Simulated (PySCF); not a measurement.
**CH₁₀AsBOSi: runs on many settings**

Which settings matter for CH₁₀AsBOSi (`[H][As@OH25+]([H])([H])[BH2-]O[SiH2]C`)?

Programs: PySCF 2.14.0, with density-fitted response routines of our own. Each step states its level of theory. These are calculated values for one molecule in the gas phase, unless marked as measured. Atoms are numbered from 0 throughout.

## (1) The molecule as given

15 atoms, charge 0, multiplicity 1; geometry from: GFN2-xTB.

Bonds of the start (Å): C0–Si1 1.90, Si1–O2 1.62, O2–B3 1.31, C0–H5 1.09, C0–H6 1.09, C0–H7 1.09, Si1–H8 1.47, Si1–H9 1.47, B3–H10 1.18, B3–H11 1.18, As4–H12 1.49, As4–H13 1.51, As4–H14 1.49.

The optimised geometry no longer has the bonds of the starting formula, so what follows describes that rearranged structure.

## (2) Nuclear shieldings: PBE0/pcSseg-1

What the job is given:

```
{"job": {"kind": "nmr", "xc": "PBE0", "basis": "pcSseg-1"}, "charge": 0, "multiplicity": 1}
C     -2.814634     0.012333    -0.114519
Si    -1.025060     0.418083     0.364056
O     -0.087902    -0.618776    -0.452287
B      0.759967    -1.617178    -0.548012
As     3.068885     0.387379    -0.407064
H     -3.497447     0.737892     0.315922
H     -2.953532     0.029553    -1.192512
H     -3.115381    -0.971233     0.237761
H     -0.836239     0.305701     1.819102
H     -0.585204     1.729609    -0.124743
H      1.081179    -1.982881    -1.622591
H      1.169835    -2.154200     0.423137
H      2.436090     0.956505     0.820525
H      4.134806     1.453273    -0.308496
H      2.260223     1.321928    -1.243503
```

Method: GIAO PBE0/pcSseg-1 NMR shielding, non-relativistic, gas phase.

Run with:

```bash
> OMP_NUM_THREADS=1 python probes_run.py task.json out
```

One launch serves the whole session: the jobs run in the order shown.

Output:

```text
coarse grid: 54008 points
cycle   1  E = -2668.6670709700  dE = -6.916e-01  |g| = 9.739e-01  |ddm| = 3.251e+00
cycle   2  E = -2668.5174318061  dE =  1.496e-01  |g| = 1.228e+00  |ddm| = 1.445e+00
cycle   3  E = -2668.7643348300  dE = -2.469e-01  |g| = 2.580e-01  |ddm| = 1.135e+00
cycle   4  E = -2668.7753356719  dE = -1.100e-02  |g| = 5.509e-02  |ddm| = 1.856e-01
cycle   5  E = -2668.7757688463  dE = -4.332e-04  |g| = 1.177e-02  |ddm| = 4.607e-02
cycle   6  E = -2668.7758036179  dE = -3.477e-05  |g| = 2.807e-03  |ddm| = 1.284e-02
cycle   7  E = -2668.7758053662  dE = -1.748e-06  |g| = 4.342e-04  |ddm| = 2.449e-03
final grid: 112344 points
cycle   8  E = -2668.7757863933  dE = -3.751e-08  |g| = 4.939e-04  |ddm| = 1.393e-03
cycle   9  E = -2668.7757863938  dE = -4.648e-10  |g| = 5.654e-04  |ddm| = 1.006e-03
cycle  10  E = -2668.7757864314  dE = -3.763e-08  |g| = 2.752e-05  |ddm| = 4.461e-04
cycle  11  E = -2668.7757864317  dE = -2.306e-10  |g| = 4.798e-06  |ddm| = 3.634e-05
converged SCF energy = -2668.7757864317

GIAO shielding tensors (ppm)
atom      isotropic    diamagn.    paramagn.     s11        s22        s33       span
  0 C      186.966     253.531     -66.565    174.004    190.580    196.312     22.308
  1 Si     371.112     881.166    -510.054    326.005    368.016    419.314     93.310
  2 O      143.682     398.390    -254.707    -32.840     71.959    391.928    424.769
  3 B       58.300     194.595    -136.295     17.662     47.716    109.523     91.862
  4 As    1963.390    2877.942    -914.552   1867.567   1994.772   2027.831    160.264
  5 H       31.823      28.667       3.156     27.908     28.185     39.377     11.468
  6 H       30.991      30.417       0.574     26.805     28.759     37.411     10.606
  7 H       31.163      30.074       1.089     27.201     28.690     37.597     10.396
  8 H       26.322      30.645      -4.323     22.825     25.795     30.346      7.521
  9 H       26.447      31.391      -4.945     22.347     27.127     29.865      7.518
 10 H       26.248      30.706      -4.458     24.359     25.928     28.456      4.097
 11 H       26.229      31.204      -4.974     23.840     26.105     28.744      4.905
 12 H       29.886      31.186      -1.300     22.191     25.785     41.682     19.491
 13 H       29.239      28.145       1.095     22.258     22.799     42.661     20.403
 14 H       29.712      30.816      -1.104     21.980     25.674     41.483     19.503
```

Wall time 23 s (1 thread of AMD EPYC 7R13, shared host); peak memory 0.76 GiB.

The references, computed at this level on geometries of the same kind, shield at (ppm): 1H TMS 31.72, 13C TMS 186.9, 29Si TMS 349.2, 17O H2O 336.1, 11B BF3·OEt2 100.1, 75As AsH3 1989. Their shielding less the atom's gives the shift. The references are single molecules in the gas phase, so shifts against H2O, NH3, PH3, H3PO4 or CFCl3 are not on the usual liquid scales and can be off by tens of ppm. Shifts against hydride references such as AlH4− lie on their own scale. Each atom is listed at this fixed geometry, with no averaging over motion; a spectrum would average atoms that exchange fast.

```tsv
atoms	σ (ppm)	δ (ppm)
C0	187.0	0.0
H11	26.23	5.49
H10	26.25	5.47
H8	26.32	5.40
H9	26.45	5.27
H13	29.24	2.48
H14	29.71	2.00
H12	29.89	1.83
H6	30.99	0.73
H7	31.16	0.55
H5	31.82	-0.11
Si1	371.1	-22.0
O2	143.7	192.4
B3	58.3	41.8
As4	1963	25
```

Charges from the same density, by scheme (e):

```tsv
atoms	Mulliken	IAO	Hirshfeld	ESP fit
C0	-0.64	-0.73	-0.21	-0.66
Si1	0.83	1.02	0.43	0.81
O2	-0.56	-0.60	-0.23	-0.35
B3	0.29	0.12	0.14	0.38
As4	-0.18	0.10	0.13	-0.07
```

Mayer bond orders: C0–Si1 0.96, Si1–O2 0.88, O2–B3 1.17, B3–As4 0.05.

The fields below are evaluated on a grid from the run's orbitals.

Frontier orbitals at PBE0/pcSseg-1, with the share of their density that lies nearest to each atom:

```tsv
orbital	energy (eV)	lies on
HOMO	-7.96	O2 31 %; H10, H11 about 23 % each; H8 8 %
LUMO	-0.60	B3 34 %; As4 14 %; H10, H11, H13 about 11 % each
```

ELF in a plane through or near 8 of the atoms.

Values, 10 rows by 14 columns:
```
0.00 0.00 0.00 0.00 0.00 0.00 0.00 0.00 0.00 0.00 0.00 0.00 0.00 0.00
0.00 0.00 0.00 0.00 0.00 0.00 0.00 0.00 0.00 0.00 0.00 0.00 0.00 0.00
0.00 0.00 0.00 0.01 0.01 0.00 0.05 0.81 0.22 0.00 0.00 0.00 0.00 0.00
0.00 0.02 0.98 0.74 0.17 0.09 0.26 1.00 0.74 0.05 0.96 0.61 0.00 0.00
0.00 0.12 0.98 0.71 0.18 0.30 0.03 0.14 0.59 0.84 0.98 0.72 0.00 0.00
0.00 0.01 0.36 0.34 0.35 0.20 0.65 0.80 0.23 0.69 0.94 0.17 0.00 0.00
0.00 0.00 0.33 0.95 0.89 0.09 0.13 0.82 0.18 0.28 0.97 0.20 0.00 0.00
0.00 0.00 0.00 0.14 0.02 0.30 0.43 0.14 0.01 0.00 0.01 0.00 0.00 0.00
0.00 0.00 0.00 0.00 0.00 0.05 0.18 0.03 0.00 0.00 0.00 0.00 0.00 0.00
0.00 0.00 0.00 0.00 0.00 0.00 0.00 0.00 0.00 0.00 0.00 0.00 0.00 0.00
```
The map spans 13.7 Å across and 9.9 Å up, centred on the molecule. Atoms in the plane (x, y in Å): C0 (2.8, 0.2), Si1 (1.0, 0.6), O2 (0.1, -0.7), B3 (-0.6, -1.7), As4 (-3.1, 0.1), H5 (3.4, 1.1), H7 (3.2, -0.6), H13 (-4.2, 1.1).

On the surface of density 0.002 e/bohr³ the electrostatic potential runs from -0.63 V near O2 to 1.15 V near H5.

## (3) Ultraviolet spectrum: PBE0/def2-SVPD

Settings changed since step 2:

```diff
@@ -1,2 +1,2 @@
-{"job": {"kind": "nmr", "xc": "PBE0", "basis": "pcSseg-1"}, "charge": 0, "multiplicity": 1}
+{"job": {"kind": "uv", "xc": "PBE0", "basis": "def2-SVPD", "nstates": 6, "ntriplets": 2}, "charge": 0, "multiplicity": 1}
 C     -2.814634     0.012333    -0.114519
```

With the program's defaults for keys left out, this is: TDDFT PBE0/def2-SVPD, vertical, gas phase, core orbitals frozen in the response.

Output:

```text
coarse grid: 54008 points
cycle   1  E = -2668.4795200695  dE = -6.184e-01  |g| = 6.939e-01  |ddm| = 5.174e+00
cycle   2  E = -2668.3318001847  dE =  1.477e-01  |g| = 1.103e+00  |ddm| = 2.205e+00
cycle   3  E = -2668.5698878239  dE = -2.381e-01  |g| = 1.169e-01  |ddm| = 1.412e+00
cycle   4  E = -2668.5725125751  dE = -2.625e-03  |g| = 3.470e-02  |ddm| = 1.942e-01
cycle   5  E = -2668.5728092329  dE = -2.967e-04  |g| = 8.240e-03  |ddm| = 5.120e-02
cycle   6  E = -2668.5728256955  dE = -1.646e-05  |g| = 1.263e-03  |ddm| = 1.330e-02
cycle   7  E = -2668.5728261063  dE = -4.108e-07  |g| = 2.029e-04  |ddm| = 3.007e-03
final grid: 112344 points
cycle   8  E = -2668.5727925069  dE = -7.564e-08  |g| = 1.912e-04  |ddm| = 8.442e-03
cycle   9  E = -2668.5727925068  dE =  1.155e-10  |g| = 2.122e-04  |ddm| = 9.599e-04
cycle  10  E = -2668.5727925187  dE = -1.193e-08  |g| = 4.434e-05  |ddm| = 4.325e-04
cycle  11  E = -2668.5727925191  dE = -3.874e-10  |g| = 6.542e-06  |ddm| = 6.575e-05
converged SCF energy = -2668.5727925191

Static polarisability (au): isotropic 92.468, principal 79.972 88.795 108.639

Singlet excitations
state   eV       nm        f      main configurations
  1   5.5717    222.5   0.00102   H->L 0.93
  2   6.3599    194.9   0.24084   H-1->L 0.93
  3   7.1006    174.6   0.08318   H-1->L+1 0.78, H->L+1 0.15
  4   7.1525    173.3   0.02239   H->L+1 0.58, H-1->L+1 0.14, H->L+3 0.14
  5   7.3411    168.9   0.03409   H-1->L+2 0.64, H-1->L+4 0.13, H->L+2 0.10
  6   7.3793    168.0   0.00385   H->L+2 0.66, H->L+1 0.12, H-1->L+2 0.09

Triplet excitations (Tamm-Dancoff, eV): 5.0646 5.4169
```

It took 27 s on 1 thread of AMD EPYC 7R13, shared host; peak memory 0.83 GiB.

The orbitals next to the gap, with their largest atomic shares:

```tsv
orbital	eV	atoms
HOMO−3	-9.56	Si1 30 %, H8 20 %, H9 15 %
HOMO−2	-9.09	C0 32 %, Si1 22 %, O2 14 %
HOMO−1	-7.99	As4 61 %, H13 9 %, H12 8 %
HOMO	-7.96	O2 31 %, B3 24 %, H11 15 %
LUMO	-0.66	B3 35 %, As4 20 %, O2 17 %
LUMO+1	0.30	As4 33 %, Si1 12 %, H12 12 %
LUMO+2	0.44	As4 31 %, Si1 16 %, H14 9 %
```

With each of the 6 states as a Gaussian band of 0.4 eV half-width at 1/e, the curve within the window shown has maxima at 194 nm (ε 9,900), 174 nm (ε 5,600) L/(mol cm). Beyond the last state computed it falls off for lack of states. The curve at chosen wavelengths:

```tsv
nm	ε (L/mol/cm)
161	1340
164	2583
168	4454
171	5399
175	5586
178	5306
182	5504
185	6508
189	8489
192	9619
196	9691
199	8604
203	6283
206	4462
210	2494
213	1488
217	687
220	371
224	164
227	94
231	49
234	32
238	20
241	13
245	8
248	5
```

Leading natural transition orbitals of singlet state 2: the hole lies on As4 58 %; H12, H14 about 11 % each; H13 9 %; the particle on B3 35 %; H10, H11, H13 about 12 % each; As4 11 %.

Leading natural transition orbitals of singlet state 1: the hole lies on O2 32 %; H10, H11 about 25 % each; B3 8 %; the particle on B3 41 %; H10, H11 about 13 % each; O2 11 %.

Further results of this job:

```tsv
property	computed
dipole moment (D)	1.51
polarisability (Å³)	13.70
HOMO–LUMO gap (eV)	7.29
−ε(HOMO) (eV)	7.96
```

(Continued in part 2 of 2.)
